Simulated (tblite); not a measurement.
**One shape, several levels: triplet InCNClF**

We compute a comparison of 3 runs (IPEA1-xTB, GFN1-xTB, GFN2-xTB) of triplet InCNClF. 

Program for the calculation: tblite 0.8.0.

### 1 The molecule

InCNClF has 5 atoms, charge 0, and is taken as a triplet. As SMILES of the parent species, `N#[C][In]([F])[Cl]`. Geometry: relaxed at PBE0-D4/def2-TZVP. That shape belongs to the parent species and isn't relaxed for this state.

Bond lengths: N1–C2 1.152 Å, C2–In3 2.082 Å, In3–F4 1.924 Å, In3–Cl5 2.280 Å. Angles: N1–C2–In3 178.9°, C2–In3–F4 118.2°, C2–In3–Cl5 125.8°, F4–In3–Cl5 115.9°.

### 2 Energy and forces at IPEA1-xTB (run 1)

script.py reads:

```python
# IPEA1-xTB energy and gradient with ASE
import json
import numpy as np
from ase import Atoms
from tblite.ase import TBLite
from ase.units import Hartree
from ase.units import Debye

molecule = Atoms(
    symbols=["N", "C", "In", "F", "Cl"],
    positions=[
        [-1.392600, 1.451400, 1.648800],
        [-0.781900, 0.784400, 0.934900],
        [0.330400, -0.389600, -0.376400],
        [0.434400, -2.280900, -0.039700],
        [1.459700, 0.361000, -2.209100],
    ],
)
start = molecule.get_positions()

molecule.calc = TBLite(
    method="IPEA1-xTB",
    charge=0,
    multiplicity=3,
    accuracy=0.1,
    spin_polarization=1.0,
)
print(f"Energy: {molecule.get_potential_energy() / Hartree:.6f} Eh")
print(f"Dipole: {np.linalg.norm(molecule.get_dipole_moment()) / Debye:.4f} D")
print("Charges:", np.round(molecule.get_charges(), 4))
print("Forces (eV/angstrom):")
for a, F in zip(molecule, molecule.get_forces()):
    print(f"{a.symbol:<2} {F[0]:11.6f} {F[1]:11.6f} {F[2]:11.6f}")
json.dump(dict(energy=molecule.get_potential_energy(), forces=molecule.get_forces().tolist(), dipole=molecule.get_dipole_moment().tolist(), charges=molecule.get_charges().tolist(),
               symbols=molecule.get_chemical_symbols(), start=start.tolist(), final=molecule.positions.tolist()), open("results.json", "w"))
```

Launch:

```
$ python script.py
```

Output:

```text
------------------------------------------------------------
  cycle        total energy    energy error   density error
------------------------------------------------------------
      1     -16.79761378369  -1.6963688E+01   4.3644363E-01
      2     -16.60327918966   1.9433459E-01   4.3799830E-01
      3     -17.07303606682  -4.6975688E-01   2.2007944E-01
      4     -17.08622182020  -1.3185753E-02   2.3605724E-01
      5     -17.24539181037  -1.5916999E-01   7.0970202E-02
      6     -17.23791845615   7.4733542E-03   8.9726405E-02
      7     -17.25717990930  -1.9261453E-02   3.3973779E-02
      8     -17.25933111102  -2.1512017E-03   1.9372739E-02
      9     -17.26020332479  -8.7221378E-04   4.0980685E-03
     10     -17.26022345569  -2.0130897E-05   4.3217131E-03
     11     -17.26024705072  -2.3595029E-05   1.9935922E-03
     12     -17.26025417929  -7.1285718E-06   7.0697110E-04
     13     -17.26025530090  -1.1216051E-06   4.7718080E-04
     14     -17.26025571473  -4.1383325E-07   1.6922312E-04
     15     -17.26025576469  -4.9962587E-08   4.7731182E-05
     16     -17.26025576784  -3.1493848E-09   1.7510877E-05
     17     -17.26025576887  -1.0307843E-09   3.4160204E-06
     18     -17.26025576891  -3.2297720E-11   8.5382263E-07
------------------------------------------------------------

 total:                                   0.013 sec
Energy: -17.260256 Eh
Dipole: 1.5700 D
Charges: [-0.1501  0.1149  0.2998 -0.2676  0.0029]
Forces (eV/angstrom):
N     0.834779   -0.925169   -0.972769
C    -2.909970    3.133543    3.414623
In    1.076073   -1.550787   -1.160900
F     0.042155   -1.358705    0.288984
Cl    0.956963    0.701118   -1.569938
```

It took 0.24 s on 1 thread of Intel Xeon at 2.70GHz, shared host.

### 3 Energy and forces at GFN1-xTB (run 2)

script.py reads:

```python
# GFN1-xTB energy and gradient
import json
import numpy as np
from tblite.interface import Calculator
from tblite.interface import symbols_to_numbers

geometry = """
N     -1.392600     1.451400     1.648800
C     -0.781900     0.784400     0.934900
In     0.330400    -0.389600    -0.376400
F      0.434400    -2.280900    -0.039700
Cl     1.459700     0.361000    -2.209100
"""
lines = [l.split() for l in geometry.strip().splitlines()]
symbols = [l[0] for l in lines]
numbers = np.array(symbols_to_numbers(symbols))
positions = np.array([l[1:4] for l in lines], float) / 0.529177210903

calculator = Calculator("GFN1-xTB", numbers, positions, charge=0, uhf=2)
calculator.set("verbosity", 0)
calculator.set("accuracy", 0.1)
calculator.add("spin-polarization", 1.0)
result = calculator.singlepoint()

print(f"total energy: {result.get('energy') * 2625.4996:.8f} kJ/mol")
eps = np.atleast_2d(result.get("orbital-energies")) * 27.211386
occ = np.atleast_2d(result.get("orbital-occupations"))
filled = occ.sum(axis=0) if eps.shape[0] == 1 else occ[0]
homo = np.nonzero(filled > 0.5)[0].max()
print(f"HOMO {eps[0, homo]:.4f} eV")
if homo + 1 < eps.shape[1]:
    print(f"LUMO {eps[0, homo + 1]:.4f} eV, gap {eps[0, homo + 1] - eps[0, homo]:.4f} eV")
mu = result.get("dipole") * 2.541746
print(f"Dipole moment: {np.linalg.norm(mu):.4f} D, components " + " ".join(f"{c:.4f}" for c in mu))
q = result.get("charges")
g = result.get("gradient")
print("atom     charge      dE/dx        dE/dy        dE/dz   (Eh/bohr)")
for i, s in enumerate(symbols):
    print(f"{s:<2}{i + 1:<3} {q[i]:9.4f} {g[i, 0]:12.7f} {g[i, 1]:12.7f} {g[i, 2]:12.7f}")
print(f"gradient norm {np.linalg.norm(g):.6f} Eh/bohr")
out = {k: np.asarray(result.get(k)).tolist() for k in ("energy", "gradient", "charges", "dipole", "orbital-energies", "orbital-occupations")}
out.update(symbols=symbols, positions=(positions * 0.529177210903).tolist())
json.dump(out, open("results.json", "w"))
```

Launch:

```
$ python script.py
```

Output:

```text
total energy: -42124.31309515 kJ/mol
HOMO -7.7109 eV
LUMO -7.3321 eV, gap 0.3788 eV
Dipole moment: 1.5383 D, components 0.0989 1.4459 -0.5157
atom     charge      dE/dx        dE/dy        dE/dz   (Eh/bohr)
N 1     -0.2242    0.0008330    0.0013258   -0.0014861
C 2      0.1741    0.0588220   -0.0679651   -0.0679339
In3      0.4538   -0.0166612    0.0407796    0.0136911
F 4     -0.3381   -0.0017309    0.0581530   -0.0124859
Cl5     -0.0656   -0.0412628   -0.0322933    0.0682148
gradient norm 0.160519 Eh/bohr
```

Run time: 0.19 s. Hardware: 1 thread of Intel Xeon at 2.70GHz, shared host.

### 4 Energy and forces at GFN2-xTB (run 3)

input.xyz reads:

```xyz
5
start geometry
N     -1.392600     1.451400     1.648800
C     -0.781900     0.784400     0.934900
In     0.330400    -0.389600    -0.376400
F      0.434400    -2.280900    -0.039700
Cl     1.459700     0.361000    -2.209100
```

job.py reads:

```python
# GFN2-xTB energy and gradient
import json
import numpy as np
from tblite.interface import Calculator
from tblite.interface import symbols_to_numbers

symbols = list(map(str, np.loadtxt("input.xyz", skiprows=2, usecols=0, dtype=str, ndmin=1)))
numbers = np.array(symbols_to_numbers(symbols))
positions = np.loadtxt("input.xyz", skiprows=2, usecols=(1, 2, 3), ndmin=2) / 0.52917721

calc = Calculator("GFN2-xTB", numbers, positions, charge=0, uhf=2)
calc.set("verbosity", 0)
calc.set("accuracy", 0.1)
calc.add("spin-polarization", 1.0)
res = calc.singlepoint()

print(f"total energy: {res.get('energy'):.8f} Eh")
eps = np.atleast_2d(res.get("orbital-energies")) * 27.211386
occ = np.atleast_2d(res.get("orbital-occupations"))
filled = occ.sum(axis=0) if eps.shape[0] == 1 else occ[0]
homo = np.nonzero(filled > 0.5)[0].max()
print(f"HOMO {eps[0, homo]:.4f} eV")
if homo + 1 < eps.shape[1]:
    print(f"LUMO {eps[0, homo + 1]:.4f} eV, gap {eps[0, homo + 1] - eps[0, homo]:.4f} eV")
mu = res.get("dipole") * 2.541746
print(f"dipole: {np.linalg.norm(mu):.4f} D, components " + " ".join(f"{c:.4f}" for c in mu))
q = res.get("charges")
g = res.get("gradient")
print("atom     charge      dE/dx        dE/dy        dE/dz   (Eh/bohr)")
for i, s in enumerate(symbols):
    print(f"{s:<2}{i + 1:<3} {q[i]:9.4f} {g[i, 0]:12.7f} {g[i, 1]:12.7f} {g[i, 2]:12.7f}")
print(f"gradient norm {np.linalg.norm(g):.6f} Eh/bohr")
out = {k: np.asarray(res.get(k)).tolist() for k in ("energy", "gradient", "charges", "dipole", "orbital-energies", "orbital-occupations")}
out.update(symbols=symbols, positions=(positions * 0.529177210903).tolist())
json.dump(out, open("results.json", "w"))
```

Launch:

```
$ python job.py
```

Output:

```text
total energy: -15.45650771 Eh
HOMO -9.2470 eV
LUMO -8.2181 eV, gap 1.0289 eV
dipole: 2.0007 D, components 0.1107 1.8897 -0.6478
atom     charge      dE/dx        dE/dy        dE/dz   (Eh/bohr)
N 1     -0.0580   -0.0112721    0.0109884    0.0135316
C 2      0.0498    0.0544568   -0.0542432   -0.0650481
In3      0.2946   -0.0163418    0.0211255    0.0182573
F 4     -0.2807   -0.0011018    0.0394511   -0.0085711
Cl5     -0.0056   -0.0257411   -0.0173219    0.0418303
gradient norm 0.126334 Eh/bohr
```

Wall time 0.22 s (1 thread of Intel Xeon at 2.70GHz, shared host).

### 5 All runs side by side

```
run      level  energy (Eh)  dipole moment (D)  largest force (eV/Å)  wall time
  1  IPEA1-xTB   -17.260256               1.57                 5.472     0.24 s
  2   GFN1-xTB   -16.044304               1.54                 5.794     0.19 s
  3   GFN2-xTB   -15.456508               2.00                 5.178     0.22 s
```

### 6 What came out

| quantity | value |
| --- | --- |
| run 3: total energy | -15.45651 Eh |
| run 3: dipole moment | 2.00 D |
| run 3: HOMO energy (α spin) | -9.25 eV |
| run 3: LUMO energy (α spin) | -8.22 eV |
| run 3: largest force on an atom | 5.178 eV/Å |

What this shows: The dipole moment runs from 1.54 D (GFN1-xTB) to 2.00 D (GFN2-xTB). All runs together took 0.65 s, the longest 0.24 s.
